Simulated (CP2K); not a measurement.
# C2H6AlCl (SMILES [CH3][Al]([CH3])[Cl]): PM6

Aim: the energy difference between two shapes of C2H6AlCl at PM6, from 2 runs. 

Program for the calculation: CP2K 2026.2.

4 further runs of the same task are left out: 1 that didn't finish, 3 set aside as unsound or not needed.

### Step 1. The structure to begin with

The species is C2H6AlCl (10 atoms), meant as a singlet with charge 0. As SMILES, `[CH3][Al]([CH3])[Cl]`. The shape comes from GFN2-xTB, which is rough for such elements, and wasn't checked as a minimum.

Bond lengths: Al1–C2 1.994 Å, Al1–C6 1.994 Å, Al1–Cl10 2.038 Å, C2–H3 1.094 Å, C2–H4 1.093 Å, C2–H5 1.095 Å, C6–H7 1.093 Å, C6–H8 1.093 Å, C6–H9 1.095 Å. Some angles: C2–Al1–C6 124.0°, C2–Al1–Cl10 118.0°, C6–Al1–Cl10 117.9°, Al1–C2–H3 112.2°, Al1–C2–H4 112.4°, Al1–C2–H5 111.9°, Al1–C6–H7 112.3°, Al1–C6–H8 112.4°, Al1–C6–H9 111.7°, H3–C2–H4 105.9°.

### Step 2. Energy and gradient at PM6

qs.inp reads:

```
&GLOBAL
  PROJECT qs
  RUN_TYPE ENERGY_FORCE
  PRINT_LEVEL MEDIUM
&END
&FORCE_EVAL
  METHOD QUICKSTEP
  &DFT
    CHARGE 0
    MULTIPLICITY 1
    ! Quickstep
    &QS
      METHOD PM6
      EPS_DEFAULT 1.0E-10
      &SE
        &COULOMB
          CUTOFF [angstrom] 50
          RC_RANGE [angstrom] 0
        &END
        &EXCHANGE
          CUTOFF [angstrom] 50
          RC_RANGE [angstrom] 0
        &END
      &END
    &END
    ! isolated system
    &POISSON
      PERIODIC NONE
      POISSON_SOLVER ANALYTIC
    &END
    ! SCF settings
    &SCF
      SCF_GUESS ATOMIC
      EPS_SCF 1.0E-07
      MAX_SCF 30
      &OT ON
        MINIMIZER DIIS
        PRECONDITIONER FULL_ALL
      &END
      &OUTER_SCF
        EPS_SCF 1.0E-07
        MAX_SCF 8
      &END
    &END
    &PRINT
      &MOMENTS
        PERIODIC F
        REFERENCE COM
        MAX_MOMENT 1
      &END
      &MO_CUBES
        NLUMO 5
        NHOMO -1
        WRITE_CUBE F
      &END
      &HIRSHFELD OFF
      &END
    &END
  &END
  &SUBSYS
    ! box in angstrom
    &CELL
      ABC [angstrom] 16.6 16.1 13.8
      PERIODIC NONE
    &END
    &COORD
      UNIT bohr
      Al    -0.6311496    -1.0791470    -0.0061227
      C      3.1336006    -1.2347848    -0.0021921
      H      3.9471843    -0.4068202     1.7078022
      H      3.9647021    -0.1962292    -1.5832314
      H      3.8258450    -3.1809382    -0.1196764
      C     -2.6097874     2.1270001     0.0062928
      H     -2.3496477     3.2153123    -1.7306301
      H     -2.0617290     3.3845940     1.5506526
      H     -4.6399390     1.7727899     0.1971740
      Cl    -2.5790982    -4.4017769    -0.0200500
    &END
    &TOPOLOGY
      &CENTER_COORDINATES
      &END
    &END
  &END
  ! extra output
  &PRINT
    &FORCES ON
    &END
  &END
&END
```

Run with:

```console
$ OMP_NUM_THREADS=1 cp2k.psmp -i qs.inp -o qs.out
```

The program printed, shortened:

```text
CP2K| version string:                                       CP2K version 2026.2
[...]
 GLOBAL| Method name                                                        CP2K
[...]
 GLOBAL| Run type                                                   ENERGY_FORCE
[...]
                             - Atoms:                                         10
[...]
                             - Spherical basis functions:                     32
[...]
 Number of electrons:                                                         24
[...]
     1 OT DIIS     0.15E+00    0.0     0.37484453       -18.3958179590 -1.84E+01
[...]
     8 OT DIIS     0.15E+00    0.0     0.00000009       -23.3247605102 -5.27E-12
  *** SCF run converged in     8 steps ***
  Core-core repulsion energy [eV]:                           1197.47225384556918
  Core Hamiltonian energy [eV]:                             -1027.55255577481762
  Two-electron integral energy [eV]:                        -1609.23741935229828
  Electronic energy [eV]:                                   -1832.17126545096676
  Total energy [eV]:                                         -634.69901160539769
  Atomic reference energy [eV]:                               631.93756730829284
  Heat of formation [kcal/mol]:                               -63.68042334389941
[...]
 SE_DIPOLE| Moment [Debye]         -1.08454196      -1.85364399      -0.00459367
 SE_DIPOLE| Derivative [a.u.]       0.00000000       0.00000000       0.00000000
 *** WARNING in qs_scf_post_se.F:140 :: Printing of MO cube files not ***
 *** implemented for Semi-Empirical method.                           ***
 ENERGY| Total FORCE_EVAL ( QS ) energy [hartree]            -23.324760510204403
 FORCES| Atomic forces [hartree/bohr]
 FORCES|   Atom     x               y               z               |f|
 FORCES|      1  2.98202648E-02  5.05766285E-02  2.17430542E-04   5.87136340E-02
 FORCES|      2 -1.47183309E-02  3.41425774E-04  9.69241403E-05   1.47226095E-02
 FORCES|      3 -6.76317191E-03  6.96013801E-05  4.53365472E-04   6.77870776E-03
 FORCES|      4 -6.79554117E-03  1.38783335E-04 -5.63898384E-04   6.82030952E-03
 FORCES|      5 -6.42027993E-03  6.88005654E-04 -2.28741353E-05   6.45707902E-03
 FORCES|      6  7.09491909E-03 -1.29206404E-02 -1.38324167E-05   1.47404551E-02
 FORCES|      7  3.47862789E-03 -5.83679102E-03 -5.77036985E-04   6.81923406E-03
 FORCES|      8  3.53298073E-03 -5.76507215E-03  5.55571789E-04   6.78429582E-03
 FORCES|      9  3.78718901E-03 -5.06101579E-03 -3.99639066E-05   6.32125609E-03
 FORCES|     10 -1.30166576E-02 -2.22309253E-02 -1.05686115E-04   2.57615718E-02
 FORCES| Sum     3.36536354E-16  8.32667268E-17  8.21825247E-17
 FORCES| Total atomic force                                       3.56292061E-16
[...]
```

Wall time 0.78 s (1 thread of Arm Neoverse N1, shared host); peak memory 0.14 GiB.

### Step 3. The distorted shape, same level

mol.inp reads:

```
&GLOBAL
    PROJECT_NAME mol
    RUN_TYPE ENERGY_FORCE
    PRINT_LEVEL MEDIUM
&END GLOBAL
&FORCE_EVAL
    METHOD QUICKSTEP
    &DFT
        &QS
            METHOD PM6
            EPS_DEFAULT 1.0E-10
            &SE
                &COULOMB
                    CUTOFF [angstrom] 50
                    RC_RANGE [angstrom] 0
                &END COULOMB
                &EXCHANGE
                    CUTOFF [angstrom] 50
                    RC_RANGE [angstrom] 0
                &END EXCHANGE
            &END SE
        &END QS
        &POISSON
            PERIODIC NONE
            POISSON_SOLVER ANALYTIC
        &END POISSON
        &SCF
            SCF_GUESS ATOMIC
            EPS_SCF 1.0E-07
            MAX_SCF 30
            &OT
                MINIMIZER DIIS
                PRECONDITIONER FULL_ALL
            &END OT
            &OUTER_SCF
                EPS_SCF 1.0E-07
                MAX_SCF 8
            &END OUTER_SCF
        &END SCF
        &PRINT
            &MOMENTS
                PERIODIC F
                REFERENCE COM
                MAX_MOMENT 1
            &END MOMENTS
            &MO_CUBES
                NLUMO 5
                NHOMO -1
                WRITE_CUBE F
            &END MO_CUBES
            &HIRSHFELD OFF
            &END HIRSHFELD
        &END PRINT
    &END DFT
    &SUBSYS
        &CELL
            ABC 16.5 16.1 13.9
            PERIODIC NONE
        &END CELL
        &COORD
            UNIT bohr
            Al    -0.6188267    -0.9899633    -0.0773748
            C      3.1654028    -1.2538711     0.0896770
            H      4.0062666    -0.5657651     1.8428968
            H      3.9271816    -0.1203510    -1.4885467
            H      3.9281416    -3.3121154     0.0424376
            C     -2.5131090     2.1485052     0.0847958
            H     -2.3445567     3.3286826    -1.7907366
            H     -2.1098187     3.4961672     1.6822342
            H     -4.5632823     1.6740498     0.0678979
            Cl    -2.5688767    -4.2597942    -0.1085723
        &END COORD
        &TOPOLOGY
            &CENTER_COORDINATES
            &END CENTER_COORDINATES
        &END TOPOLOGY
    &END SUBSYS
    &PRINT
        &FORCES ON
        &END FORCES
    &END PRINT
&END FORCE_EVAL
```

Run with:

```console
$ OMP_NUM_THREADS=1 cp2k.psmp -i mol.inp > mol.out 2>&1
```

The program printed, shortened:

```text
CP2K| version string:                                       CP2K version 2026.2
[...]
 GLOBAL| Method name                                                        CP2K
[...]
 GLOBAL| Run type                                                   ENERGY_FORCE
[...]
                             - Atoms:                                         10
[...]
                             - Spherical basis functions:                     32
[...]
 Number of electrons:                                                         24
[...]
     1 OT DIIS     0.15E+00    0.0     0.36613248       -18.4490337592 -1.84E+01
[...]
     8 OT DIIS     0.15E+00    0.0     0.00000004       -23.3140102044 -2.23E-12
  *** SCF run converged in     8 steps ***
  Core-core repulsion energy [eV]:                           1195.87448308554031
  Core Hamiltonian energy [eV]:                             -1025.76672748543047
  Two-electron integral energy [eV]:                        -1609.02847301620545
  Electronic energy [eV]:                                   -1830.28096399353331
  Total energy [eV]:                                         -634.40648090799277
  Atomic reference energy [eV]:                               631.93756730829284
  Heat of formation [kcal/mol]:                               -56.93450466961832
[...]
 SE_DIPOLE| Moment [Debye]         -0.68752611      -1.93286205       0.35357402
 SE_DIPOLE| Derivative [a.u.]       0.00000000       0.00000000       0.00000000
 *** WARNING in qs_scf_post_se.F:140 :: Printing of MO cube files not ***
 *** implemented for Semi-Empirical method.                           ***
 ENERGY| Total FORCE_EVAL ( QS ) energy [hartree]            -23.314010204414636
[...]
```

It took 0.79 s on 1 thread of Arm Neoverse N1, shared host; peak memory 0.14 GiB.

### Step 4. Results

At PM6:

| quantity | value |
| --- | --- |
| first shape: total energy | -23.32476 Eh |
| first shape: dipole moment | 2.15 D |
| first shape: heat of formation at this unrelaxed shape | -63.7 kcal/mol |
| first shape: largest force on an atom | 3.019 eV/Å |
| distorted shape: total energy | -23.31401 Eh |
| distorted shape: dipole moment | 2.08 D |
| distorted shape: heat of formation at this unrelaxed shape | -56.9 kcal/mol |
| distorted shape: largest force on an atom | 3.870 eV/Å |
| energy change with the atoms displaced | 0.293 eV |

What this shows: With the atoms displaced the energy rises by 0.29 eV (6.7 kcal/mol). The first shape isn't relaxed at this level, so the change isn't measured from a minimum. The largest force (first shape) is 3.02 eV/Å: the shape isn't a stationary point for this species at this level.
